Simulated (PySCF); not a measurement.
# One shape, several levels: PBr3 (phosphorus tribromide)

Wanted: a comparison of 4 runs (HF/STO-3G, HF/3-21G, B3LYP/6-31G*, SCS-MP2/cc-pVDZ) of PBr3 (phosphorus tribromide). Input form: a Python script.

The calculation is run with PySCF 2.14.0.

2 further runs of the same task are left out: 2 set aside as unsound or not needed.

## (1) The structure to begin with

PBr3 has 4 atoms, charge 0, and is taken as a singlet. As SMILES, `BrP(Br)Br`. One bond was lengthened or shortened from a relaxed shape.

Bond lengths: Br1–P2 2.222 Å, P2–Br3 2.556 Å, P2–Br4 2.223 Å. Angles: Br1–P2–Br3 100.9°, Br1–P2–Br4 100.9°, Br3–P2–Br4 100.8°.

## (2) The energy at HF/STO-3G (run 1)

The input, calc.py:

```python
from pyscf import gto

mol = gto.Mole()
mol.atom = '''
Br    -0.888982     1.163416     3.779622
P     -1.746105    -0.483481     0.012604
Br     2.420701    -2.719410    -0.972491
Br    -1.416234     2.914474    -2.434213
'''
mol.basis = 'sto-3g'
mol.unit = 'bohr'
mol.verbose = 3
mol.max_memory = 1860
mol.build()

myscf = mol.RHF()
myscf.conv_tol = 1e-10
myscf.kernel()
if not myscf.converged:
    myscf = myscf.newton().run(myscf.mo_coeff, myscf.mo_occ)

e_final = myscf.e_tot
print('E(%s) = %.9f' % ('HF', e_final))
```

Launch:

```
OMP_NUM_THREADS=1 python calc.py
```

Log:

```text
converged SCF energy = -7970.95533994561
E(HF) = -7970.955339946
```

Wall time 2.4 s (1 thread of Intel Xeon at 2.70GHz, shared host); peak memory 0.13 GiB.

## (3) The energy at HF/3-21G (run 2)

The input, geometry.xyz:

```xyz
4
Br3P
Br    -0.470429     0.615653     2.000090
P     -0.923999    -0.255847     0.006670
Br     1.280980    -1.439050    -0.514620
Br    -0.749439     1.542273    -1.288130
```

The input, calc.py:

```python
from pyscf import gto, scf

molecule = gto.Mole()
molecule.atom = 'geometry.xyz'
molecule.max_memory = 1860
molecule.basis = '3-21g'
molecule.charge = 0
molecule.verbose = 3
molecule.spin = 0
molecule.build()

mf = scf.RHF(molecule)
mf.conv_tol = 1e-10
mf.kernel()
if not mf.converged:
    mf = mf.newton().run(mf.mo_coeff, mf.mo_occ)

energy = mf.e_tot
print('E(%s) = %.9f' % ('HF', energy))
```

Launch:

```
OMP_NUM_THREADS=1 python calc.py
```

Log:

```text
converged SCF energy = -8019.14354923193
E(HF) = -8019.143549232
```

Run time: 1.7 s. Hardware: 1 thread of Intel Xeon at 2.70GHz, shared host; peak memory 0.14 GiB.

Run 3 isn't shown in full; the table further down has it.

## (4) A single-point energy at SCS-MP2/cc-pVDZ (run 4)

The input, run.py:

```python
from pyscf import gto, scf, mp

mol = gto.M(
    atom='''
Br      -0.470429       0.615653       2.000090
P       -0.923999      -0.255847       0.006670
Br       1.280980      -1.439050      -0.514620
Br      -0.749439       1.542273      -1.288130
''',
    verbose=4,
    spin=0,
    max_memory=1860,
    basis='cc-pvdz',
)

mf = scf.RHF(mol)
mf.conv_tol = 1e-10
mf.kernel()
if not mf.converged:
    mf = mf.newton().run(mf.mo_coeff, mf.mo_occ)

pt = mp.MP2(mf, frozen=32).run()
energy = mf.e_tot + 1.2 * pt.e_corr_os + pt.e_corr_ss / 3
print('E = %.10f Eh' % energy)
```

Launch:

```
OMP_NUM_THREADS=1 python run.py
```

Log:

```text
PySCF version 2.14.0

[INPUT] num. atoms = 4
[INPUT] num. electrons = 120
[INPUT] charge = 0
[INPUT] spin (= nelec alpha-beta = 2S) = 0
[INPUT] symmetry False subgroup None
[INPUT] Mole.unit = angstrom
[INPUT] Symbol           X                Y                Z      unit          X                Y                Z       unit  Magmom
[INPUT]  1 Br    -0.470429000000   0.615653000000   2.000090000000 AA   -0.888981971053   1.163415557767   3.779622324481 Bohr   0.0
[INPUT]  2 P     -0.923999000000  -0.255847000000   0.006670000000 AA   -1.746105049372  -0.483480759792   0.012604473251 Bohr   0.0
[INPUT]  3 Br     1.280980000000  -1.439050000000  -0.514620000000 AA    2.420701371045  -2.719410379555  -0.972490858224 Bohr   0.0
[INPUT]  4 Br    -0.749439000000   1.542273000000  -1.288130000000 AA   -1.416234457068   2.914473579311  -2.434212912836 Bohr   0.0

nuclear repulsion = 899.227192885373
number of shells = 23
number of NR pGTOs = 272
number of NR cGTOs = 99
basis = cc-pvdz
ecp = {}

******** <class 'pyscf.scf.hf.RHF'> ********
method = RHF
initial guess = minao
damping factor = 0
level_shift factor = 0
DIIS = <class 'pyscf.scf.diis.CDIIS'>
diis_start_cycle = 1
diis_space = 8
diis_damp = 0
SCF conv_tol = 1e-10
SCF conv_tol_grad = None
SCF max_cycles = 50
direct_scf = True
direct_scf_tol = 1e-13
Set gradient conv threshold to 1e-05
Initial guess from minao.
init E= -8054.92160611271
  HOMO = -0.295033248069017  LUMO = -0.0607097489537958  gap/eV = 6.37627
cycle= 1 E= -8057.814823281  delta_E= -2.89  |g|= 0.544  |ddm|= 1.84
  HOMO = -0.373720973881399  LUMO = -0.0954973663239627  gap/eV = 7.57085
cycle= 2 E= -8057.86793702648  delta_E= -0.0531  |g|= 0.45  |ddm|= 1.09
  HOMO = -0.384817236119574  LUMO = -0.0164131583587384  gap/eV = 10.02479
cycle= 3 E= -8057.93307615005  delta_E= -0.0651  |g|= 0.0388  |ddm|= 0.424
  HOMO = -0.387541727847445  LUMO = -0.00489618829524652  gap/eV = 10.41232
cycle= 4 E= -8057.93490338069  delta_E= -0.00183  |g|= 0.0139  |ddm|= 0.118
  HOMO = -0.388036354472475  LUMO = -0.00429504110652545  gap/eV = 10.44213
cycle= 5 E= -8057.93520650418  delta_E= -0.000303  |g|= 0.00567  |ddm|= 0.0549
  HOMO = -0.388278885738197  LUMO = -0.00432322007549812  gap/eV = 10.44797
cycle= 6 E= -8057.93524922236  delta_E= -4.27e-05  |g|= 0.00166  |ddm|= 0.0233
  HOMO = -0.388172152134096  LUMO = -0.00391377610022281  gap/eV = 10.45620
cycle= 7 E= -8057.93525256019  delta_E= -3.34e-06  |g|= 0.000353  |ddm|= 0.00693
  HOMO = -0.388203331271341  LUMO = -0.00393103868028954  gap/eV = 10.45658
cycle= 8 E= -8057.93525271533  delta_E= -1.55e-07  |g|= 0.00013  |ddm|= 0.00127
  HOMO = -0.388194268853183  LUMO = -0.0039297538738241  gap/eV = 10.45637
cycle= 9 E= -8057.93525274142  delta_E= -2.61e-08  |g|= 5.73e-05  |ddm|= 0.000444
  HOMO = -0.388199257198942  LUMO = -0.00393367786757737  gap/eV = 10.45640
cycle= 10 E= -8057.93525274795  delta_E= -6.52e-09  |g|= 1.47e-05  |ddm|= 0.000291
  HOMO = -0.38819977187426  LUMO = -0.00393381565069717  gap/eV = 10.45641
cycle= 11 E= -8057.93525274828  delta_E= -3.37e-10  |g|= 5.02e-06  |ddm|= 6.74e-05
  HOMO = -0.3881996702337  LUMO = -0.00393402393881748  gap/eV = 10.45640
cycle= 12 E= -8057.93525274831  delta_E= -2.18e-11  |g|= 2.21e-06  |ddm|= 1.87e-05
  HOMO = -0.388199402662329  LUMO = -0.00393380569686386  gap/eV = 10.45640
Extra cycle  E= -8057.93525274832  delta_E= -1.46e-11  |g|= 1.25e-06  |ddm|= 5.39e-06
converged SCF energy = -8057.93525274832

******** <class 'pyscf.mp.mp2.RMP2'> ********
nocc = 28, nmo = 67
frozen orbitals 32
E(RMP2) = -8058.43630080546  E_corr = -0.501048057140746
E(SCS-RMP2) = -8058.41111580321  E_corr = -0.47586305488869
E_corr(same-spin) = -0.144686092707929
E_corr(oppo-spin) = -0.356361964432817
E = -8058.4111158032 Eh
```

Wall time 8.4 s (1 thread of Intel Xeon at 2.70GHz, shared host); peak memory 0.26 GiB.

## (5) All runs side by side

```tsv
run	level	integration grid	frozen core orbitals	energy (Eh)	dipole moment (D) of the reference	HOMO energy (eV)	LUMO energy (eV)	wall time
1	HF/STO-3G	–	–	-7970.955340	1.96	-7.75	3.47	2.4 s
2	HF/3-21G	–	–	-8019.143549	1.64	-10.48	-0.51	1.7 s
3	B3LYP/6-31G* (spherical functions)	5	–	-8063.022933	2.00	-7.89	-3.64	34 s
4	SCS-MP2/cc-pVDZ	–	32	-8058.411116	2.15	-10.56	-0.11	8.4 s
```

## (6) What came out

| quantity | value |
| --- | --- |
| run 4: total energy | -8058.41112 Eh |
| run 4: dipole moment (Hartree–Fock density) | 2.15 D |
| run 4: HOMO energy (Hartree–Fock orbitals) | -10.56 eV |
| run 4: LUMO energy (Hartree–Fock orbitals) | -0.11 eV |
| run 4: HOMO–LUMO gap (Hartree–Fock orbitals) | 10.46 eV |
| run 4: correlation energy (32 core orbitals frozen) | -475.9 mEh |

In words: Over runs 1, 2, 3 the dipole moment (its size) runs from 1.64 D (HF/3-21G) to 2.00 D (B3LYP/6-31G*). The two ends differ in method and basis. Over runs 1, 2, 3 the HOMO–LUMO gap runs from 4.25 eV (B3LYP/6-31G*) to 11.22 eV (HF/STO-3G). In run 1 the basis is minimal, so the values are rough. All runs together took 47 s, the longest 34 s.
